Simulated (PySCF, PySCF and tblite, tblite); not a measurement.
# C₄H₉NOS: a path driven as rotation about a bond, and NMR exchange, part 2 of 2

PySCF and tblite. Atoms count from 0.

## 9. Barriers, rates and exchange

What the job is given:

```
{"job": {"smiles": "CCS(=O)CC=N", "charge": 0, "mult": 1, "motion": "rotation", "what": "imine", "atoms": [5, 6], "drives": [{"terms": [["t", [4, 5, 6, 15], 0.5], ["t", [14, 5, 6, 15], 0.5]], "by": 180, "n": 12}], "study": "path", "level": {"kind": "nmr", "xc": "PBE0", "basis": "pcSseg-1"}, "fields": [80, 700, 900], "first": 1, "seed": 590, "kind": "path"}, "charge": 0, "multiplicity": 1}
C      2.095601     0.597986    -0.380605
C      1.183340    -0.353195     0.365740
S      0.105221    -1.261032    -0.831679
O     -0.435850    -2.407755    -0.106288
C     -1.270020     0.036434    -0.900179
C     -1.950092     0.086811     0.404473
N     -1.532457     0.874859     1.294938
H      2.789637     1.073479     0.308838
H      2.671304     0.065746    -1.134887
H      1.522662     1.381014    -0.871500
H      0.545360     0.168939     1.080144
H      1.748046    -1.129114     0.880827
H     -0.769445     0.968372    -1.143701
H     -1.930368    -0.283494    -1.701993
H     -2.763607    -0.635378     0.536952
H     -2.016929     0.825272     2.187508
```

Log:

```text
stationary points (kcal/mol above the start)
  n  kind          group   xTB      DFT    lowest mode
  0  minimum      C1       0.00     0.00      66.5
  1  saddle       C1      22.20    27.55   -1119.0
  2  minimum      C1       0.61     1.56      41.8

GFN2-xTB energies: T/K, barrier G, reaction G (kcal/mol), k forward, k back (1/s)
 150.00    20.24     0.41      1e-17      4e-17
 200.00    20.21     0.38   3.41e-10   8.84e-10
 250.00    20.18     0.35   1.19e-05    2.4e-05
 298.15    20.14     0.32     0.0106     0.0183
 350.00    20.11     0.30       2.04       3.12
 400.00    20.07     0.28       90.6        128
 500.00    20.00     0.24    1.9e+04   2.41e+04

PBE0/pcSseg-1 + D3(BJ) energies: T/K, barrier G, reaction G (kcal/mol), k forward, k back (1/s)
 150.00    25.60     1.37   1.59e-25   1.55e-23
 200.00    25.57     1.33   4.81e-16   1.37e-14
 250.00    25.53     1.30   2.49e-10   3.42e-09
 298.15    25.50     1.28   1.27e-06   1.09e-05
 350.00    25.46     1.25   0.000924    0.00558
 400.00    25.42     1.23      0.108      0.505
 500.00    25.35     1.19       86.6        287
```

Barriers by level (kcal/mol; entropies in cal/(mol K)). Zero-point and thermal terms come from xTB in every row. ΔG‡ leaves symmetry out; the rate counts one path; effective ΔG‡, where given, is the barrier that would give that rate by Eyring's equation alone:

```
                 level    ΔE‡  with zero-point    ΔH‡  ΔS‡  ΔG‡ (298 K)  ΔE of reaction  k at 298 K (1/s)  effective ΔG‡
              GFN2-xTB  22.20            20.33  20.50  1.2        20.14            0.61             0.011          20.14
PBE0/pcSseg-1 + D3(BJ)  27.56            25.68  25.86  1.2        25.50            1.56           1.3e-06          25.50
```

Sites that the driver pairs across this motion, and where their lines would merge (no couplings; faster rotations or exchange between molecules can average them sooner):

```
nucleus        sites: shielding (ppm)  proton frequency (MHz)  spread (Hz)  coalescence (K)  lines at 298 K
     ¹H  H10: 27.08; H10 (end): 28.52                     900         1297              548               –
    ¹³C       C5: 9.8; C5 (end): 15.5                     900         1294              548               –
    ¹³C    C4: 129.1; C4 (end): 124.9                     900          964              541               –
    ¹³C    C1: 136.6; C1 (end): 133.8                     900          626              531               –
     ¹H  H15: 20.00; H15 (end): 20.58                     900          525              527               –
     ¹H  H11: 29.62; H11 (end): 29.11                     900          462              524               –
     ¹H  H14: 23.13; H14 (end): 23.49                     900          320              517               –
     ¹H  H13: 27.71; H13 (end): 27.93                     900          196              507               –
```

Rows that set an atom against itself at the end compare its shielding in the two forms.

## 10. Shieldings, start: PBE0/pcSseg-1 in tetrahydrofuran

What the job is given:

```
{"job": {"kind": "nmr", "xc": "PBE0", "basis": "pcSseg-1", "solvent": "tetrahydrofuran", "pop": false}, "charge": 0, "multiplicity": 1}
C      2.095601     0.597986    -0.380605
C      1.183340    -0.353195     0.365740
S      0.105221    -1.261032    -0.831679
O     -0.435850    -2.407755    -0.106288
C     -1.270020     0.036434    -0.900179
C     -1.950092     0.086811     0.404473
N     -1.532457     0.874859     1.294938
H      2.789637     1.073479     0.308838
H      2.671304     0.065746    -1.134887
H      1.522662     1.381014    -0.871500
H      0.545360     0.168939     1.080144
H      1.748046    -1.129114     0.880827
H     -0.769445     0.968372    -1.143701
H     -1.930368    -0.283494    -1.701993
H     -2.763607    -0.635378     0.536952
H     -2.016929     0.825272     2.187508
```

Log:

```text
coarse grid: 13696 points
cycle   1  E = -685.2151969087  dE =  1.042e+00  |g| = 9.017e-01  |ddm| = 3.663e+00
cycle   2  E = -684.7802203511  dE =  4.350e-01  |g| = 1.722e+00  |ddm| = 2.879e+00
cycle   3  E = -685.3622210637  dE = -5.820e-01  |g| = 2.028e-01  |ddm| = 2.290e+00
cycle   4  E = -685.3707812019  dE = -8.560e-03  |g| = 7.530e-02  |ddm| = 2.554e-01
cycle   5  E = -685.3720579379  dE = -1.277e-03  |g| = 1.948e-02  |ddm| = 8.215e-02
cycle   6  E = -685.3721289554  dE = -7.102e-05  |g| = 7.942e-03  |ddm| = 2.023e-02
cycle   7  E = -685.3721423155  dE = -1.336e-05  |g| = 1.577e-03  |ddm| = 6.469e-03
cycle   8  E = -685.3721428440  dE = -5.284e-07  |g| = 3.264e-04  |ddm| = 1.995e-03
final grid: 127128 points
cycle   9  E = -685.4248820668  dE = -3.429e-05  |g| = 1.141e-02  |ddm| = 2.946e-02
cycle  10  E = -685.4248435401  dE =  3.853e-05  |g| = 1.770e-02  |ddm| = 2.871e-02
cycle  11  E = -685.4249109365  dE = -6.740e-05  |g| = 2.448e-03  |ddm| = 1.907e-02
cycle  12  E = -685.4249120714  dE = -1.135e-06  |g| = 2.252e-04  |ddm| = 2.144e-03
cycle  13  E = -685.4249120809  dE = -9.543e-09  |g| = 1.155e-04  |ddm| = 3.312e-04
cycle  14  E = -685.4249120833  dE = -2.332e-09  |g| = 5.114e-05  |ddm| = 1.124e-04
cycle  15  E = -685.4249120838  dE = -5.568e-10  |g| = 1.336e-05  |ddm| = 4.339e-05
converged SCF energy = -685.4249120838

GIAO shielding tensors (ppm)
atom      isotropic    diamagn.    paramagn.     s11        s22        s33       span
  0 C      179.211     247.822     -68.610    171.888    176.893    188.853     16.965
  1 C      135.725     255.096    -119.370     90.786    141.686    174.704     83.918
  2 S      125.536    1053.707    -928.171    -39.760     24.182    392.186    431.945
  3 O      289.654     400.090    -110.436     80.353    299.974    488.633    408.280
  4 C      129.153     255.883    -126.730    102.376    133.884    151.199     48.822
  5 C        7.954     252.241    -244.287    -94.215    -19.350    137.426    231.642
  6 N     -109.862     324.054    -433.916   -447.818   -111.996    230.228    678.046
  7 H       30.356      28.125       2.231     25.754     27.289     38.024     12.270
  8 H       30.545      28.848       1.697     25.893     28.586     37.154     11.261
  9 H       31.066      30.378       0.688     26.214     30.511     36.473     10.259
 10 H       27.079      32.741      -5.663     23.252     26.487     31.497      8.246
 11 H       29.414      31.604      -2.190     25.437     28.495     34.309      8.873
 12 H       29.382      32.154      -2.772     25.992     28.232     33.922      7.930
 13 H       27.296      30.651      -3.356     25.319     26.288     30.279      4.960
 14 H       23.029      29.427      -6.398     20.515     23.886     24.686      4.171
 15 H       19.907      29.481      -9.575     12.773     23.158     23.788     11.015
```

Wall time 18 s (1 thread of AMD EPYC 7B13, shared host); peak memory 0.9 GiB.

In short: HOMO -6.68 eV, LUMO -0.86 eV; dipole 3.07 D.

## 11. Single-point energy, saddle of leg 1: PBE0/pcSseg-1 in tetrahydrofuran

What the job is given:

```
{"job": {"kind": "sp", "xc": "PBE0", "basis": "pcSseg-1", "solvent": "tetrahydrofuran", "pop": false}, "charge": 0, "multiplicity": 1}
C      1.810788     0.660980    -0.083257
C      1.186607    -0.652932     0.334862
S      0.112066    -1.350675    -1.008990
O     -0.473036    -2.565340    -0.443965
C     -1.233846    -0.053683    -0.958986
C     -1.748221     0.152894     0.434166
N     -1.553973     1.164496     1.101072
H      2.590198     0.950105     0.619080
H      2.258324     0.569875    -1.070957
H      1.066785     1.453011    -0.105647
H      0.583969    -0.561788     1.236201
H      1.945286    -1.419710     0.492629
H     -0.814893     0.850662    -1.392561
H     -2.013986    -0.461176    -1.600362
H     -2.291111    -0.722626     0.829237
H     -1.424957     1.985908     1.617476
```

Log:

```text
coarse grid: 13696 points
cycle   1  E = -685.1637268320  dE =  1.121e+00  |g| = 9.223e-01  |ddm| = 3.675e+00
cycle   2  E = -684.7321967388  dE =  4.315e-01  |g| = 1.729e+00  |ddm| = 2.776e+00
cycle   3  E = -685.3163417927  dE = -5.841e-01  |g| = 2.101e-01  |ddm| = 2.215e+00
cycle   4  E = -685.3256348942  dE = -9.293e-03  |g| = 7.250e-02  |ddm| = 2.570e-01
cycle   5  E = -685.3268179683  dE = -1.183e-03  |g| = 1.843e-02  |ddm| = 7.983e-02
cycle   6  E = -685.3268823992  dE = -6.443e-05  |g| = 7.518e-03  |ddm| = 2.092e-02
cycle   7  E = -685.3268941495  dE = -1.175e-05  |g| = 1.642e-03  |ddm| = 6.056e-03
cycle   8  E = -685.3268947081  dE = -5.586e-07  |g| = 3.325e-04  |ddm| = 1.964e-03
final grid: 127128 points
cycle   9  E = -685.3802210181  dE = -2.762e-05  |g| = 1.167e-02  |ddm| = 3.099e-02
cycle  10  E = -685.3801806225  dE =  4.040e-05  |g| = 1.810e-02  |ddm| = 2.861e-02
cycle  11  E = -685.3802511767  dE = -7.055e-05  |g| = 2.459e-03  |ddm| = 1.910e-02
cycle  12  E = -685.3802523104  dE = -1.134e-06  |g| = 1.998e-04  |ddm| = 2.095e-03
cycle  13  E = -685.3802523173  dE = -6.888e-09  |g| = 1.205e-04  |ddm| = 2.878e-04
cycle  14  E = -685.3802523200  dE = -2.747e-09  |g| = 4.778e-05  |ddm| = 1.124e-04
cycle  15  E = -685.3802523205  dE = -4.961e-10  |g| = 1.132e-05  |ddm| = 4.546e-05
converged SCF energy = -685.3802523205
```

Run time: 10 s. Hardware: 1 thread of AMD EPYC 7B13, shared host; peak memory 0.67 GiB.

This run: HOMO -5.99 eV, LUMO -0.56 eV; dipole 5.00 D.

## 12. Shieldings, end: PBE0/pcSseg-1 in tetrahydrofuran

What the job is given:

```
{"job": {"kind": "nmr", "xc": "PBE0", "basis": "pcSseg-1", "solvent": "tetrahydrofuran", "pop": false}, "charge": 0, "multiplicity": 1}
C      1.863206     0.747565     0.076866
C      1.195920    -0.596061     0.281637
S      0.185922    -1.068260    -1.204607
O     -0.319731    -2.408585    -0.925623
C     -1.260463     0.091907    -0.897479
C     -1.816870    -0.116619     0.462261
N     -1.871102     0.701130     1.411759
H      2.578621     0.939429     0.873771
H      2.394756     0.765570    -0.872334
H      1.135455     1.555364     0.081438
H      0.555819    -0.618099     1.161900
H      1.934529    -1.393150     0.364237
H     -0.904204     1.106658    -1.068821
H     -1.983307    -0.189867    -1.662528
H     -2.186585    -1.119580     0.656212
H     -1.517325     1.635598     1.204173
```

Log:

```text
coarse grid: 13696 points
cycle   1  E = -685.2143204237  dE =  1.038e+00  |g| = 9.071e-01  |ddm| = 3.651e+00
cycle   2  E = -684.7638543195  dE =  4.505e-01  |g| = 1.746e+00  |ddm| = 2.830e+00
cycle   3  E = -685.3634091573  dE = -5.996e-01  |g| = 2.021e-01  |ddm| = 2.252e+00
cycle   4  E = -685.3718587773  dE = -8.450e-03  |g| = 7.620e-02  |ddm| = 2.528e-01
cycle   5  E = -685.3731767117  dE = -1.318e-03  |g| = 1.809e-02  |ddm| = 8.078e-02
cycle   6  E = -685.3732360154  dE = -5.930e-05  |g| = 8.172e-03  |ddm| = 1.962e-02
cycle   7  E = -685.3732502352  dE = -1.422e-05  |g| = 1.579e-03  |ddm| = 6.401e-03
cycle   8  E = -685.3732507442  dE = -5.090e-07  |g| = 3.587e-04  |ddm| = 1.886e-03
final grid: 127128 points
cycle   9  E = -685.4248150912  dE = -2.884e-05  |g| = 1.163e-02  |ddm| = 3.324e-02
cycle  10  E = -685.4247743240  dE =  4.077e-05  |g| = 1.818e-02  |ddm| = 2.860e-02
cycle  11  E = -685.4248448823  dE = -7.056e-05  |g| = 2.459e-03  |ddm| = 1.918e-02
cycle  12  E = -685.4248460283  dE = -1.146e-06  |g| = 1.903e-04  |ddm| = 2.084e-03
cycle  13  E = -685.4248460334  dE = -5.126e-09  |g| = 1.357e-04  |ddm| = 2.597e-04
cycle  14  E = -685.4248460371  dE = -3.661e-09  |g| = 4.291e-05  |ddm| = 1.130e-04
cycle  15  E = -685.4248460375  dE = -3.986e-10  |g| = 1.162e-05  |ddm| = 4.331e-05
converged SCF energy = -685.4248460375

GIAO shielding tensors (ppm)
atom      isotropic    diamagn.    paramagn.     s11        s22        s33       span
  0 C      179.229     249.441     -70.212    172.696    176.614    188.377     15.681
  1 C      132.408     255.356    -122.947     93.290    130.772    173.163     79.873
  2 S      149.487    1054.052    -904.565    -10.001     31.603    426.859    436.860
  3 O      288.348     399.574    -111.226     85.370    295.368    484.306    398.936
  4 C      125.624     257.080    -131.456    105.175    125.375    146.322     41.147
  5 C       12.524     253.564    -241.040    -98.318     -5.908    141.799    240.117
  6 N     -100.743     324.737    -425.481   -432.376   -104.902    235.048    667.425
  7 H       30.344      28.784       1.560     25.897     27.008     38.127     12.230
  8 H       30.703      29.671       1.032     26.178     28.739     37.190     11.012
  9 H       31.097      32.200      -1.103     25.784     30.997     36.510     10.727
 10 H       28.475      33.696      -5.220     26.164     28.348     30.914      4.750
 11 H       28.830      31.221      -2.390     25.010     28.049     33.432      8.422
 12 H       29.096      32.871      -3.774     26.602     28.148     32.540      5.939
 13 H       27.640      30.428      -2.788     25.275     26.619     31.027      5.752
 14 H       23.515      30.184      -6.669     20.966     21.862     27.717      6.752
 15 H       20.566      34.304     -13.738     10.545     24.036     27.117     16.572
```

Wall time 20 s (1 thread of AMD EPYC 7B13, shared host); peak memory 0.88 GiB.

In short: HOMO -6.75 eV, LUMO -0.66 eV; dipole 5.19 D.

## 13. Second level: PBE0/pcSseg-1 + D3(BJ), IEF-PCM tetrahydrofuran

What the job is given:

```
{"job": {"smiles": "CCS(=O)CC=N", "charge": 0, "mult": 1, "motion": "rotation", "what": "imine", "atoms": [5, 6], "drives": [{"terms": [["t", [4, 5, 6, 15], 0.5], ["t", [14, 5, 6, 15], 0.5]], "by": 180, "n": 12}], "study": "path", "level": {"kind": "nmr", "xc": "PBE0", "basis": "pcSseg-1", "wide": true, "solvent": "tetrahydrofuran"}, "fields": [80, 700, 900], "first": 1, "seed": 590, "kind": "pathvar"}, "charge": 0, "multiplicity": 1}
C      2.095601     0.597986    -0.380605
C      1.183340    -0.353195     0.365740
S      0.105221    -1.261032    -0.831679
O     -0.435850    -2.407755    -0.106288
C     -1.270020     0.036434    -0.900179
C     -1.950092     0.086811     0.404473
N     -1.532457     0.874859     1.294938
H      2.789637     1.073479     0.308838
H      2.671304     0.065746    -1.134887
H      1.522662     1.381014    -0.871500
H      0.545360     0.168939     1.080144
H      1.748046    -1.129114     0.880827
H     -0.769445     0.968372    -1.143701
H     -1.930368    -0.283494    -1.701993
H     -2.763607    -0.635378     0.536952
H     -2.016929     0.825272     2.187508
```

Log:

```text
stationary points (kcal/mol above the start)
  n  kind          group   xTB      DFT    lowest mode
  0  minimum      C1       0.00     0.00      66.5
  1  saddle       C1      22.20    27.89   -1119.0
  2  minimum      C1       0.61    -0.07      41.8

GFN2-xTB energies: T/K, barrier G, reaction G (kcal/mol), k forward, k back (1/s)
 150.00    20.24     0.41      1e-17      4e-17
 200.00    20.21     0.38   3.41e-10   8.84e-10
 250.00    20.18     0.35   1.19e-05    2.4e-05
 298.15    20.14     0.32     0.0106     0.0183
 350.00    20.11     0.30       2.04       3.12
 400.00    20.07     0.28       90.6        128
 500.00    20.00     0.24    1.9e+04   2.41e+04

PBE0/pcSseg-1 + D3(BJ) energies: T/K, barrier G, reaction G (kcal/mol), k forward, k back (1/s)
 150.00    25.60     1.37   1.59e-25   1.55e-23
 200.00    25.57     1.33   4.81e-16   1.37e-14
 250.00    25.53     1.30   2.49e-10   3.42e-09
 298.15    25.50     1.28   1.27e-06   1.09e-05
 350.00    25.46     1.25   0.000924    0.00558
 400.00    25.42     1.23      0.108      0.505
 500.00    25.35     1.19       86.6        287

PBE0/pcSseg-1 + D3(BJ), IEF-PCM tetrahydrofuran energies: T/K, barrier G, reaction G (kcal/mol), k forward, k back (1/s)
 150.00    25.94    -0.26   5.11e-26    2.1e-26
 200.00    25.91    -0.30   2.05e-16   9.71e-17
 250.00    25.87    -0.33   1.26e-10   6.51e-11
 298.15    25.84    -0.35   7.16e-07   3.94e-07
 350.00    25.80    -0.38   0.000568   0.000329
 400.00    25.76    -0.40     0.0703     0.0424
 500.00    25.69    -0.44       61.6       39.7
```

Barriers by level (kcal/mol; entropies in cal/(mol K)). Zero-point and thermal terms come from xTB in every row. ΔG‡ leaves symmetry out; the rate counts one path; effective ΔG‡, where given, is the barrier that would give that rate by Eyring's equation alone:

```
                                          level    ΔE‡  with zero-point    ΔH‡  ΔS‡  ΔG‡ (298 K)  ΔE of reaction  k at 298 K (1/s)  effective ΔG‡
                                       GFN2-xTB  22.20            20.33  20.50  1.2        20.14            0.61             0.011          20.14
                         PBE0/pcSseg-1 + D3(BJ)  27.56            25.68  25.86  1.2        25.50            1.56           1.3e-06          25.50
PBE0/pcSseg-1 + D3(BJ), IEF-PCM tetrahydrofuran  27.89            26.02  26.20  1.2        25.84           -0.07           7.2e-07          25.84
```

## 14. What came out

What follows sums up all 2 parts.

| quantity | value |
| --- | --- |
| barrier (PBE0/pcSseg-1 + D3(BJ)) | ΔE‡ 27.6, ΔG‡(298 K) 25.5 kcal/mol |
| barrier (GFN2-xTB) | ΔE‡ 22.2 kcal/mol |
| rate at 298 K | 1.3e-06 s⁻¹ |
| end of the path | 1.6 kcal/mol from the start |
| stages that failed or stayed incomplete | 1 |

**Reading.** The saddle has a nearly straight angle, C5–N6–H15 (178°), which it lacks at the start: the motion passes through an in-plane inversion or a T-shaped form rather than a plain rotation or pyramidal inversion. The barrier is 27.6 kcal/mol at the DFT level (xTB: 22.2); with thermal terms and the count of paths the DFT value gives a rate of 1.3e-06 s⁻¹ at 298 K. An error of 1.4 kcal/mol changes that rate tenfold. It was not proven that each saddle links the two ends. The moving atom is hydrogen and the barrier is narrow, so tunnelling, which is left out, should speed the exchange. PBE0/pcSseg-1 + D3(BJ), IEF-PCM tetrahydrofuran moves the barrier from 27.6 to 27.9 kcal/mol.
